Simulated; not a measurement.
**TlBi: one candidate structure**

Aim: relax TlBi from this start, CoSn type (P6/mmm, No. 191), and see where it ends.

Computed with an electronic-structure code (DFT PBE, scalar-relativistic, plane waves, PAW, unless a step's input says otherwise).

1 further run of the same task is left out (it didn't finish).

**1. The starting structure**

Symmetry: P6/mmm, No. 191, hexagonal system. The conventional cell has a = 6.440 Å, b = 6.440 Å, c = 5.196 Å, α = 90.00°, β = 90.00°, γ = 120.00°. Tl (site symmetry mmm) has 6 Bi at 3.19 to 3.22 Å and 4 Tl at 3.22 Å as nearest neighbours. Bi (site symmetry 6/mmm) is surrounded by 6 Tl at 3.22 Å. Around Bi (site symmetry -6m2) lie 6 Tl at 3.19 Å.

Coordinates:

```cif
data_structure
_symmetry_space_group_name_H-M 'P 1'
_symmetry_Int_Tables_number 1
_cell_length_a 6.4396
_cell_length_b 6.4396
_cell_length_c 5.1956
_cell_angle_alpha 90.000
_cell_angle_beta 90.000
_cell_angle_gamma 120.000
_cell_volume 186.59
loop_
_atom_site_label
_atom_site_type_symbol
_atom_site_fract_x
_atom_site_fract_y
_atom_site_fract_z
_atom_site_occupancy
Tl1 Tl 0.50000 0.00000 0.00000 1
Tl2 Tl 0.50000 0.50000 0.00000 1
Tl3 Tl 0.00000 0.50000 0.00000 1
Bi1 Bi 0.00000 0.00000 0.00000 1
Bi2 Bi 0.33333 0.66667 0.50000 1
Bi3 Bi 0.66667 0.33333 0.50000 1
```

**2. Quick check of gap, pressure and forces**

The input, input.yaml:

```yaml
crystal:
  lattice:
    - [6.4396331067, 0.0, 0.0]
    - [-3.2198165533, 5.5768858615, 0.0]
    - [0.0, 0.0, 5.1956130747]
  atoms:
    - { symbol: Tl, position: [0.5, 0.0, 0.0] }
    - { symbol: Tl, position: [0.5, 0.5, 0.0] }
    - { symbol: Tl, position: [0.0, 0.5, 0.0] }
    - { symbol: Bi, position: [0.0, 0.0, 0.0] }
    - { symbol: Bi, position: [0.3333333333, 0.6666666667, 0.5] }
    - { symbol: Bi, position: [0.6666666667, 0.3333333333, 0.5] }
basis:
  ecutwfc: 420
kpoints:
  mp_grid: { grid: [3, 3, 4] }
hamiltonian:
  xc: pbe
scf:
  occupations: { method: gaussian, width: 0.1 }
  lower_state_search: "off"
output:
  forces: true
  stress: true
  eigenvalues: true
```

Launch:

```
> dft run input.yaml --threads 1 --pin off --max-ram 2560MiB --backend cpu --events-out ev --progress --plain --runs-dir out
```

The log of the run, cut to the lines that bear on the results:

```text
Warning: RAYON_NUM_THREADS=1 ignored (pool sized by the plan → 1); use --threads N
[...]
Pseudopotentials: kind: paw
Pseudopotential: Tl, paw, valence charge 13, recommended cutoff 420 eV (normal), Tl.paw
Pseudopotential: Bi, paw, valence charge 15, recommended cutoff 420 eV (normal), Bi.paw
Functional definition: PBE
[...]
Crystal: 6 atoms, lattice volume = 186.591 Å³
Basis set: ecut = 420 eV, 3689 PW (Γ), exchange–correlation on 90×90×72 points (8 copies of the dense FFT grid, shifted against one another)
Bands: 51, of which v1, the nominal top of the filled ones, is band 42 counted from 1 (41 counted from 0)
Symmetry: 24 space group operations
Space group: P6/mmm (ITA 191), of the structure as read, at distance tolerance 5.7e-5 Å
k-points: 9 of 36
[...]
SCF iter   1: F=—  HF=-71519.862916 eV  |F-HF|=—  |Δ(HF+E_count)|=         —  Δρ=2.95e-3  dr2=5.18e-2  ethr=1.77e-3  ⟨swp⟩=6.8  Hψ=1906  notcnv=0  defer=1
[...]
SCF iter   7: F=-71519.848618 eV  HF=-71519.848618 eV  |F-HF|=2.98e-9  |Δ(HF+E_count)|=   1.44e-7  Δρ=2.90e-6  dr2=1.37e-8  ethr=1.19e-10  ⟨swp⟩=9.3  Hψ=2220  notcnv=0
[...]
SCF converged after 7 iterations
Free energy (F): -71519.848618 eV
[...]
E sigma→0 (E₀):  -71519.834132 eV
Entropy (-TS):   -0.028973 eV (-4.829 meV/atom)
Fermi energy:    10.466424 eV
[...]
--- Forces (eV/Å), atoms counted from 1 ---
  atom   1  Tl     0.00000000     0.00000000    -0.00000000
  atom   2  Tl     0.00000000     0.00000000     0.00000000
  atom   3  Tl     0.00000000     0.00000000    -0.00000000
  atom   4  Bi     0.00000000    -0.00000000     0.00000000
  atom   5  Bi     0.00000000     0.00000000    -0.00000000
  atom   6  Bi    -0.00000000    -0.00000000     0.00000000
[...]
--- Stress (GPa, compression-positive) ---
        6.611139       0.000000       0.000000
        0.000000       6.611139      -0.000000
        0.000000      -0.000000       8.186334
  P = ⅓ Tr σ = 7.1362 GPa (71.362 kbar)
--- Band table (eV; the first three rows and the last of 9) ---
[...]
```

It took 6 s on 1 thread of Arm Neoverse V1, shared host; peak memory 0.42 GiB.

From the probe: pressure 7.1 GPa, largest force 0.00 eV/Å, gap on this mesh none (metal). Stress or forces are large, so a loose relaxation on a coarse mesh comes first.

**3. Coarse relaxation**

Edit input.yaml of step 2 so:

```diff
@@ -25 +25,6 @@
   eigenvalues: true
+relax:
+  adjacent_minimum: "off"
+  f_tol: 0.04
+  max_steps: 70
+  cell: { stress_tol: 0.4 }
```

Launch:

```
> dft run input.yaml --threads 1 --pin off --max-ram 2560MiB --backend cpu --events-out ev --progress --plain --runs-dir out
```

The log of the run:

```text
Warning: RAYON_NUM_THREADS=1 ignored (pool sized by the plan → 1); use --threads N
Engine: dft, aarch64-unknown-linux-gnu
Pseudopotentials: kind: paw
Pseudopotential: Tl, paw, valence charge 13, recommended cutoff 420 eV (normal), Tl.paw
Pseudopotential: Bi, paw, valence charge 15, recommended cutoff 420 eV (normal), Bi.paw
Functional definition: PBE
  parameter kappa = 0.804
  parameter beta = 0.06672455060314922
  exchange = pbe_x(kappa = kappa, mu = beta*pi^2/3)
  correlation = pbe_c(beta = beta)
Crystal: 6 atoms, lattice volume = 186.591 Å³
Basis set: ecut = 420 eV, 3689 PW (Γ), exchange–correlation on 90×90×72 points (8 copies of the dense FFT grid, shifted against one another)
Bands: 51, of which v1, the nominal top of the filled ones, is band 42 counted from 1 (41 counted from 0)
Symmetry: 24 space group operations
Space group: P6/mmm (ITA 191), of the structure as read, at distance tolerance 5.7e-5 Å
k-points: 9 of 36
Non-local potential: Tl, projectors of the file, l = 0: 2, l = 1: 2, l = 2: 2, l = 3: 1
Non-local potential: Bi, projectors of the file, l = 0: 2, l = 1: 2, l = 2: 2, l = 3: 2
PAW form: soft (Blöchl's): semilocal exchange-correlation on the pseudo side does not see the compensation charge
PAW one-centre angular grid: Tl, 590 points (default); XC on 64 Gauss nodes
PAW one-centre angular grid: Bi, 590 points (default); XC on 64 Gauss nodes
Initial density: superposition of atomic densities (neutral atoms: chi_scale 0, normalization atom), corrected by the library's trained network
Initial wavefunctions: pseudopotential atomic-orbital guess
Functional: x = pbe(κ = 0.804, μ = 0.2195149727645171), c = pbe(β = 0.06672455060314922)
SCF iter   1: F=—  HF=-71519.862916 eV  |F-HF|=—  |Δ(HF+E_count)|=         —  Δρ=2.95e-3  dr2=5.18e-2  ethr=1.77e-3  ⟨swp⟩=6.8  Hψ=1906  notcnv=0  defer=1
preconditioner: auto → LDOS  [metal: Δε(μ)=0.045 eV  Ē_g=16.647 eV  σ=0.100 eV  W_gap=0.25  n_scr=44 (ndim 8)  ℏωp=24.9 eV  f_vac=0.036  D(μ)=4.84/eV (n_scr^D=26)  β→1.0]
SCF iter   2: F=—  HF=-71519.852107 eV  |F-HF|=—  |Δ(HF+E_count)|=   1.08e-2  Δρ=1.86e-3  dr2=1.95e-2  ethr=6.17e-5  ⟨swp⟩=2.0  Hψ=852  notcnv=0  defer=6
SCF iter   3: F=—  HF=-71519.848646 eV  |F-HF|=—  |Δ(HF+E_count)|=   3.46e-3  Δρ=3.14e-4  dr2=2.57e-4  ethr=2.32e-5  ⟨swp⟩=2.0  Hψ=729  notcnv=0  defer=6
SCF iter   4: F=—  HF=-71519.848691 eV  |F-HF|=—  |Δ(HF+E_count)|=   4.51e-5  Δρ=1.25e-4  dr2=9.18e-5  ethr=3.06e-7  ⟨swp⟩=2.0  Hψ=732  notcnv=0  defer=6
SCF iter   5: F=—  HF=-71519.848620 eV  |F-HF|=—  |Δ(HF+E_count)|=   7.08e-5  Δρ=4.78e-5  dr2=1.52e-5  ethr=1.09e-7  ⟨swp⟩=2.1  Hψ=733  notcnv=0  defer=6
SCF iter   6: F=—  HF=-71519.848618 eV  |F-HF|=—  |Δ(HF+E_count)|=   1.66e-6  Δρ=1.30e-5  dr2=1.41e-6  ethr=1.81e-8  ⟨swp⟩=2.0  Hψ=501  notcnv=0  defer=6
SCF iter   7: F=-71519.848618 eV  HF=-71519.848618 eV  |F-HF|=2.94e-9  |Δ(HF+E_count)|=   1.43e-7  Δρ=2.91e-6  dr2=1.38e-8  ethr=1.19e-10  ⟨swp⟩=9.3  Hψ=2220  notcnv=0
SCF 1 converged in 7 iterations: F = -71519.848618 eV  dr2 = 1.38e-8
relax step   1: F+E_penalty+E_count = -71519.84861830 eV  Δ(F+E_penalty+E_count) = +0.000e0 eV  max|allowed force component| = 1.696e-16 eV/Å  Δτ_max = 0.0000 Å  P = +7.136 GPa  Ω = 186.591 Å³  (7 SCF iters, dr2 threshold 1.00e-7 eV, accepted)
Crystal: 6 atoms, lattice volume = 210.094 Å³
Basis set: ecut = 420 eV, 4135 PW (Γ), exchange–correlation on 90×90×72 points (8 copies of the dense FFT grid, shifted against one another)
Initial density: handed on by an earlier stage of this run
Initial wavefunctions: those handed on with the density
iter 1 solved again at ethr=5.23e-5 eV; its pass at ethr=3.10e-3 eV (dr2=4.40e-2 eV) is discarded
SCF iter   1: F=—  HF=-71520.442521 eV  |F-HF|=—  |Δ(HF+E_count)|=         —  Δρ=2.61e-3  dr2=4.52e-2  ethr=5.23e-5  ⟨swp⟩=1.6  Hψ=2635  notcnv=0
preconditioner: auto → LDOS  [metal: Δε(μ)=0.045 eV  Ē_g=16.247 eV  σ=0.100 eV  W_gap=0.25  n_scr=46 (ndim 8)  ℏωp=23.5 eV  f_vac=0.057  D(μ)=5.33/eV (n_scr^D=26)  β→1.0]
SCF iter   2: F=—  HF=-71520.434880 eV  |F-HF|=—  |Δ(HF+E_count)|=   7.64e-3  Δρ=1.31e-3  dr2=3.92e-3  ethr=5.23e-5  ⟨swp⟩=2.0  Hψ=702  notcnv=0
SCF iter   3: F=—  HF=-71520.434273 eV  |F-HF|=—  |Δ(HF+E_count)|=   6.07e-4  Δρ=4.36e-4  dr2=9.96e-4  ethr=4.67e-6  ⟨swp⟩=2.0  Hψ=840  notcnv=0
SCF iter   4: F=—  HF=-71520.434135 eV  |F-HF|=—  |Δ(HF+E_count)|=   1.38e-4  Δρ=1.34e-4  dr2=1.37e-4  ethr=1.19e-6  ⟨swp⟩=2.2  Hψ=841  notcnv=0
SCF iter   5: F=—  HF=-71520.434159 eV  |F-HF|=—  |Δ(HF+E_count)|=   2.42e-5  Δρ=4.82e-5  dr2=1.15e-5  ethr=1.63e-7  ⟨swp⟩=1.9  Hψ=485  notcnv=0
SCF iter   6: F=-71520.434159 eV  HF=-71520.434159 eV  |F-HF|=6.69e-8  |Δ(HF+E_count)|=   8.46e-8  Δρ=1.04e-5  dr2=3.43e-7  ethr=7.14e-10  ⟨swp⟩=5.9  Hψ=2190  notcnv=0
SCF 2 converged in 6 iterations: F = -71520.434159 eV  dr2 = 3.43e-7
relax step   2: F+E_penalty+E_count = -71520.43415910 eV  Δ(F+E_penalty+E_count) = -5.855e-1 eV  max|allowed force component| = 1.087e-16 eV/Å  Δτ_max = 0.0000 Å  P = +1.339 GPa  Ω = 210.094 Å³  energy of the carried Pulay correction = -5.583e-3 eV  (6 SCF iters, dr2 threshold 6.00e-7 eV, accepted)
Crystal: 6 atoms, lattice volume = 216.643 Å³
Basis set: ecut = 420 eV, 4231 PW (Γ), exchange–correlation on 90×90×72 points (8 copies of the dense FFT grid, shifted against one another)
iter 1 solved again at ethr=5.14e-6 eV; its pass at ethr=3.10e-3 eV (dr2=4.32e-3 eV) is discarded
SCF iter   1: F=—  HF=-71520.479496 eV  |F-HF|=—  |Δ(HF+E_count)|=         —  Δρ=7.53e-4  dr2=4.76e-3  ethr=5.14e-6  ⟨swp⟩=2.7  Hψ=2510  notcnv=0
preconditioner: auto → LDOS  [metal: Δε(μ)=0.048 eV  Ē_g=16.128 eV  σ=0.100 eV  W_gap=0.26  n_scr=46 (ndim 8)  ℏωp=23.1 eV  f_vac=0.061  D(μ)=6.23/eV (n_scr^D=46)  β→1.0]
SCF iter   2: F=—  HF=-71520.478642 eV  |F-HF|=—  |Δ(HF+E_count)|=   8.54e-4  Δρ=3.81e-4  dr2=9.24e-4  ethr=5.14e-6  ⟨swp⟩=2.4  Hψ=700  notcnv=0
SCF iter   3: F=—  HF=-71520.478549 eV  |F-HF|=—  |Δ(HF+E_count)|=   9.32e-5  Δρ=1.69e-4  dr2=1.03e-4  ethr=1.10e-6  ⟨swp⟩=2.4  Hψ=850  notcnv=0
SCF iter   4: F=—  HF=-71520.478616 eV  |F-HF|=—  |Δ(HF+E_count)|=   6.74e-5  Δρ=5.90e-5  dr2=2.59e-5  ethr=1.23e-7  ⟨swp⟩=2.2  Hψ=763  notcnv=0
SCF iter   5: F=—  HF=-71520.478612 eV  |F-HF|=—  |Δ(HF+E_count)|=   4.23e-6  Δρ=1.69e-5  dr2=1.96e-6  ethr=3.08e-8  ⟨swp⟩=1.9  Hψ=491  notcnv=0
SCF iter   6: F=-71520.478612 eV  HF=-71520.478612 eV  |F-HF|=3.83e-8  |Δ(HF+E_count)|=   1.21e-7  Δρ=4.06e-6  dr2=7.80e-8  ethr=7.14e-10  ⟨swp⟩=6.6  Hψ=1811  notcnv=0
SCF 3 converged in 6 iterations: F = -71520.478612 eV  dr2 = 7.80e-8
relax step   3: F+E_penalty+E_count = -71520.47861152 eV  Δ(F+E_penalty+E_count) = -4.445e-2 eV  max|allowed force component| = 1.357e-16 eV/Å  Δτ_max = 0.0000 Å  P = +0.277 GPa  Ω = 216.643 Å³  energy of the carried Pulay correction = -7.022e-3 eV  (6 SCF iters, dr2 threshold 6.00e-7 eV, accepted)
Crystal: 6 atoms, lattice volume = 218.625 Å³
Basis set: ecut = 420 eV, 4291 PW (Γ), exchange–correlation on 90×90×72 points (8 copies of the dense FFT grid, shifted against one another)
iter 1 solved again at ethr=1.44e-6 eV; its pass at ethr=3.10e-3 eV (dr2=1.21e-3 eV) is discarded
SCF iter   1: F=—  HF=-71520.482650 eV  |F-HF|=—  |Δ(HF+E_count)|=         —  Δρ=3.82e-4  dr2=1.30e-3  ethr=1.44e-6  ⟨swp⟩=2.8  Hψ=2388  notcnv=0
preconditioner: auto → LDOS  [metal: Δε(μ)=0.041 eV  Ē_g=16.096 eV  σ=0.100 eV  W_gap=0.23  n_scr=46 (ndim 8)  ℏωp=23.0 eV  f_vac=0.064  D(μ)=6.43/eV (n_scr^D=46)  β→1.0]
SCF iter   2: F=—  HF=-71520.482469 eV  |F-HF|=—  |Δ(HF+E_count)|=   1.81e-4  Δρ=1.65e-4  dr2=2.73e-4  ethr=1.44e-6  ⟨swp⟩=1.9  Hψ=493  notcnv=0
SCF iter   3: F=—  HF=-71520.482483 eV  |F-HF|=—  |Δ(HF+E_count)|=   1.39e-5  Δρ=9.47e-5  dr2=3.67e-5  ethr=3.25e-7  ⟨swp⟩=2.2  Hψ=615  notcnv=0
SCF iter   4: F=—  HF=-71520.482475 eV  |F-HF|=—  |Δ(HF+E_count)|=   8.04e-6  Δρ=2.18e-5  dr2=3.23e-6  ethr=4.36e-8  ⟨swp⟩=2.0  Hψ=819  notcnv=0
SCF iter   5: F=-71520.482474 eV  HF=-71520.482474 eV  |F-HF|=1.97e-8  |Δ(HF+E_count)|=   1.35e-7  Δρ=5.78e-6  dr2=8.29e-8  ethr=7.14e-10  ⟨swp⟩=7.0  Hψ=1941  notcnv=0
SCF 4 converged in 5 iterations: F = -71520.482474 eV  dr2 = 8.29e-8
relax step   4: F+E_penalty+E_count = -71520.48247444 eV  Δ(F+E_penalty+E_count) = -3.863e-3 eV  max|allowed force component| = 5.397e-17 eV/Å  Δτ_max = 0.0000 Å  P = -0.007 GPa  Ω = 218.625 Å³  energy of the carried Pulay correction = -7.448e-3 eV  (5 SCF iters, dr2 threshold 6.00e-7 eV, accepted)
Basis set: ecut = 420 eV, 4291 PW (Γ), exchange–correlation on 90×90×80 points (8 copies of the dense FFT grid, shifted against one another)
Initial wavefunctions: pseudopotential atomic-orbital guess (no wavefunctions were taken with the density)
iter 1 solved again at ethr=2.39e-7 eV; its pass at ethr=3.10e-3 eV (dr2=2.01e-4 eV) is discarded
SCF iter   1: F=—  HF=-71520.462484 eV  |F-HF|=—  |Δ(HF+E_count)|=         —  Δρ=8.31e-4  dr2=1.29e-4  ethr=2.39e-7  ⟨swp⟩=3.1  Hψ=3116  notcnv=0
preconditioner: auto → LDOS  [metal: Δε(μ)=0.040 eV  Ē_g=16.098 eV  σ=0.100 eV  W_gap=0.22  n_scr=46 (ndim 8)  ℏωp=23.0 eV  f_vac=0.062  D(μ)=6.22/eV (n_scr^D=46)  β→1.0]
SCF iter   2: F=—  HF=-71520.488333 eV  |F-HF|=—  |Δ(HF+E_count)|=   2.58e-2  Δρ=1.06e-4  dr2=6.07e-5  ethr=1.53e-7  ⟨swp⟩=2.9  Hψ=736  notcnv=0
SCF iter   3: F=—  HF=-71520.488275 eV  |F-HF|=—  |Δ(HF+E_count)|=   5.80e-5  Δρ=5.30e-5  dr2=1.45e-5  ethr=7.23e-8  ⟨swp⟩=2.0  Hψ=541  notcnv=0
SCF iter   4: F=—  HF=-71520.488376 eV  |F-HF|=—  |Δ(HF+E_count)|=   1.01e-4  Δρ=2.22e-5  dr2=3.58e-6  ethr=1.73e-8  ⟨swp⟩=1.8  Hψ=479  notcnv=0
SCF iter   5: F=—  HF=-71520.488273 eV  |F-HF|=—  |Δ(HF+E_count)|=   1.04e-4  Δρ=4.31e-6  dr2=7.82e-8  ethr=4.26e-9  ⟨swp⟩=2.0  Hψ=554  notcnv=0
SCF iter   6: F=—  HF=-71520.488273 eV  |F-HF|=—  |Δ(HF+E_count)|=   4.13e-8  Δρ=2.04e-6  dr2=2.34e-8  ethr=9.31e-11  ⟨swp⟩=2.0  Hψ=791  notcnv=0
SCF iter   7: F=-71520.488273 eV  HF=-71520.488273 eV  |F-HF|=2.26e-9  |Δ(HF+E_count)|=   3.89e-9  Δρ=8.29e-7  dr2=3.42e-9  ethr=4.57e-12  ⟨swp⟩=3.6  Hψ=2085  notcnv=0
SCF 5 converged in 7 iterations: F = -71520.488273 eV  dr2 = 3.42e-9
relax step   5: F+E_penalty+E_count = -71520.48827274 eV  Δ(F+E_penalty+E_count) = -5.798e-3 eV  max|allowed force component| = 8.018e-17 eV/Å  Δτ_max = 0.0000 Å  P = -0.014 GPa  Ω = 218.625 Å³  stress off target by 9.03e-2 GPa  SCF on the basis re-selected at this cell (its energy is not comparable with the rows above)  (7 SCF iters)
basis re-selected at this cell: Δ(F+E_penalty+E_count) = -5.798e-3 eV, ΔP = -0.008 GPa vs the last step (what re-selecting the basis moved, of the pressure what is left beyond the Pulay correction that the steps carried, after the strain that the cell walked since its last selection, with what the two solves' SCF thresholds leave and, on support functions, any second-order correction that the steps lacked; it is no measure of the basis error at this ecutwfc). The dense FFT grid was sized anew with the basis: this SCF ran on 45×45×40 points, the steps before it on 45×45×36, so part of this shift can come from that change (see relax.cell in the input reference). This SCF's stress stands 9.03e-2 GPa from its target on what of the cell is left free (relax.cell.stress_tol is 4.00e-1 GPa) and its largest allowed force component is 8.02e-17 eV/Å (relax.f_tol is 4.00e-2 eV/Å): within both
SCF converged after 7 iterations
Free energy (F): -71520.488273 eV
Harris-Foulkes:  -71520.488273 eV  (|F-HF|=2.26e-9)
Internal energy: -71520.456843 eV  (E = F + TS)
E sigma→0 (E₀):  -71520.472558 eV
Entropy (-TS):   -0.031430 eV (-5.238 meV/atom)
Fermi energy:    8.189033 eV
--- Per-component energies (eV) ---
  E_band       = -451.717756
  E_kinetic    = 1904.309378
  E_local      = -8309.683472  (includes V_loc(G=0)·N_el)
  E_nonlocal   = 2630.029974
  E_hartree    = 2927.905711
  E_xc         = -1143.570504
  E_vxc        = -855.740819  (∫ρ·V_xc dr)
  E_paw        = -62481.702968  (= ΣΔE_a)
  E_vpaw       = -1676.444360  (= ΣTr[D̂ρ^β])
  E_aug_tail   = -0.001190  (compensation charges beyond the density's cutoff)
  E_ewald      = -7047.743772
  E_smearing   = -0.031430  (= −TS)
  E_closure    = -0.000000  (closes the sum)
  Σ components = -71520.488273   (vs F -71520.488273, Δ=0.00e0)
--- Forces (eV/Å), atoms counted from 1 ---
  atom   1  Tl     0.00000000     0.00000000     0.00000000
  atom   2  Tl     0.00000000     0.00000000     0.00000000
  atom   3  Tl     0.00000000     0.00000000     0.00000000
  atom   4  Bi    -0.00000000     0.00000000     0.00000000
  atom   5  Bi     0.00000000     0.00000000    -0.00000000
  atom   6  Bi    -0.00000000    -0.00000000     0.00000000
  max |Σ_I F_I| component: 1.85e-17 eV/Å
--- Stress (GPa, compression-positive) ---
       -0.066663      -0.000000      -0.000000
        0.000000      -0.066663       0.000000
       -0.000000       0.000000       0.090312
  P = ⅓ Tr σ = -0.0143 GPa (-0.143 kbar)
--- Band table (eV; the first three rows and the last of 9) ---
  k-point 0: bands = ["-14.7583", "-14.7542", "-14.7542", "-14.7498", "-14.7498", "-14.7443", "-14.7443", "-14.7381", "-14.7310", "-14.7310", "-14.4174", "-14.4030", "-14.4030", "-14.3920", "-14.3920", "-3.7128", "-3.4924", "-3.4025", "-3.3868", "-3.3868", "-3.3558", "-3.1059", "-3.1059", "-2.9827", "-2.9827", "-2.9275", "-2.9275", "-2.9150", "-2.8604", "-2.8604", "-2.6554", "-1.9656", "-1.4978", "2.2885", "3.1875", "3.1875", "4.8684", "5.2688", "5.2688", "7.0506", "7.8980", "7.8980", "8.1436", "8.4277", "9.0233", "9.0233", "10.4307", "10.4307", "11.7989", "13.3912", "13.3912"]
  k-point 1: bands = ["-14.7575", "-14.7549", "-14.7549", "-14.7497", "-14.7497", "-14.7439", "-14.7439", "-14.7381", "-14.7310", "-14.7310", "-14.4172", "-14.4030", "-14.4030", "-14.3920", "-14.3920", "-3.6481", "-3.4925", "-3.4588", "-3.3867", "-3.3867", "-3.2695", "-3.1127", "-3.1127", "-2.9753", "-2.9753", "-2.9291", "-2.9291", "-2.9155", "-2.8542", "-2.8542", "-2.6554", "-1.7351", "-1.6893", "1.4629", "3.4061", "3.4061", "5.4006", "5.4006", "5.5537", "6.3906", "6.6505", "6.6505", "8.2268", "8.7540", "8.7540", "10.1953", "12.2709", "12.2709", "12.8153", "12.8867", "12.8867"]
  k-point 2: bands = ["-14.7566", "-14.7555", "-14.7555", "-14.7496", "-14.7496", "-14.7436", "-14.7436", "-14.7382", "-14.7311", "-14.7311", "-14.4170", "-14.4031", "-14.4031", "-14.3920", "-14.3920", "-3.6210", "-3.6000", "-3.4488", "-3.3867", "-3.3867", "-3.1194", "-3.1194", "-2.9687", "-2.9687", "-2.9306", "-2.9306", "-2.9226", "-2.9160", "-2.8473", "-2.8473", "-2.6554", "-2.1511", "-1.4266", "0.9924", "3.7309", "3.7309", "4.7817", "5.5515", "5.5515", "5.7333", "5.7333", "7.1271", "8.4641", "8.4641", "9.7546", "11.0195", "11.8629", "12.8843", "12.8843", "14.1990", "14.2789"]
  k-point 8: bands = ["-14.7598", "-14.7565", "-14.7555", "-14.7555", "-14.7496", "-14.7496", "-14.7427", "-14.7322", "-14.7322", "-14.7207", "-14.4162", "-14.4030", "-14.4030", "-14.3907", "-14.3907", "-3.4252", "-3.4252", "-3.2883", "-3.2514", "-3.2514", "-3.1321", "-3.1321", "-3.1300", "-3.0605", "-2.9987", "-2.9840", "-2.9840", "-2.9420", "-2.9420", "-2.9225", "-2.1104", "-2.1104", "-2.0705", "0.8828", "0.8828", "3.7240", "5.1251", "7.0215", "7.0215", "7.0658", "7.0658", "7.9488", "9.5598", "9.5598", "9.7642", "10.6537", "11.1761", "11.1761", "11.8688", "11.8688", "13.0082"]
--- Relaxed structure (4 steps of the walk, 4 accepted, 1 SCFs on fresh bases) ---
  F+E_penalty+E_count = -71520.48827274 eV   max|allowed force component| = 8.018e-17 eV/Å   (the final SCF, on the basis selected at the relaxed cell)
  cell:  # Å, volume = 218.6252 Å³
    - [6.701973400694065, -3.004356956028611e-11, 3.255589521141225e-33]
    - [-3.350986700321014, 5.804079220503667, -6.2533316780874306e-34]
    - [2.334816727266366e-34, 9.339266909065465e-34, 5.6203619589577745]
  atoms:
    - { symbol: Tl, position: [0.5, 4.0389678347315804e-28, 7.526298300368574e-35] }
    - { symbol: Tl, position: [0.5, 0.49999999999999994, -1.895249978160365e-35] }
    - { symbol: Tl, position: [2.7755575615628914e-17, 0.5, 1.5026854665549905e-35] }
    - { symbol: Bi, position: [-8.78946082054255e-36, 7.002757524139912e-35, 7.159475723950442e-35] }
    - { symbol: Bi, position: [0.3333333333333333, 0.6666666666666666, 0.5] }
    - { symbol: Bi, position: [0.6666666666666666, 0.33333333333333326, 0.5] }
```

Wall time 33 s (1 thread of Arm Neoverse V1, shared host); peak memory 0.47 GiB.

Step by step:

| step | E - E(step 1) (eV/cell) | largest force component (eV/Å) | pressure (GPa) | volume (Å³) |
| --- | --- | --- | --- | --- |
| 1 | 0.0000 | 0.0000 | 7.14 | 186.59 |
| 2 | -0.5855 | 0.0000 | 1.34 | 210.09 |
| 3 | -0.6300 | 0.0000 | 0.28 | 216.64 |
| 4 | -0.6339 | 0.0000 | -0.01 | 218.63 |
| 5 | -0.6397 | 0.0000 | -0.01 | 218.63 |

Step 1 is the start. Step 5 repeats the geometry before it on a plane-wave basis chosen anew for that cell, so its energy need not be comparable with the rows above.

|  | before | after | change |
| --- | --- | --- | --- |
| a (Å) | 6.440 | 6.702 | +4.1 % |
| b (Å) | 6.440 | 6.702 | +4.1 % |
| c (Å) | 5.196 | 5.620 | +8.2 % |
| volume (Å³/atom) | 31.10 | 36.44 | +17.2 % |
| shortest distance (Å) | 3.194 | 3.351 | +4.9 % |
| space group (0.01 Å) | P6/mmm | P6/mmm | same |

The run keeps the 24 symmetry operations of the start, so it could not have lowered the symmetry.

[end of part 1 of 2]
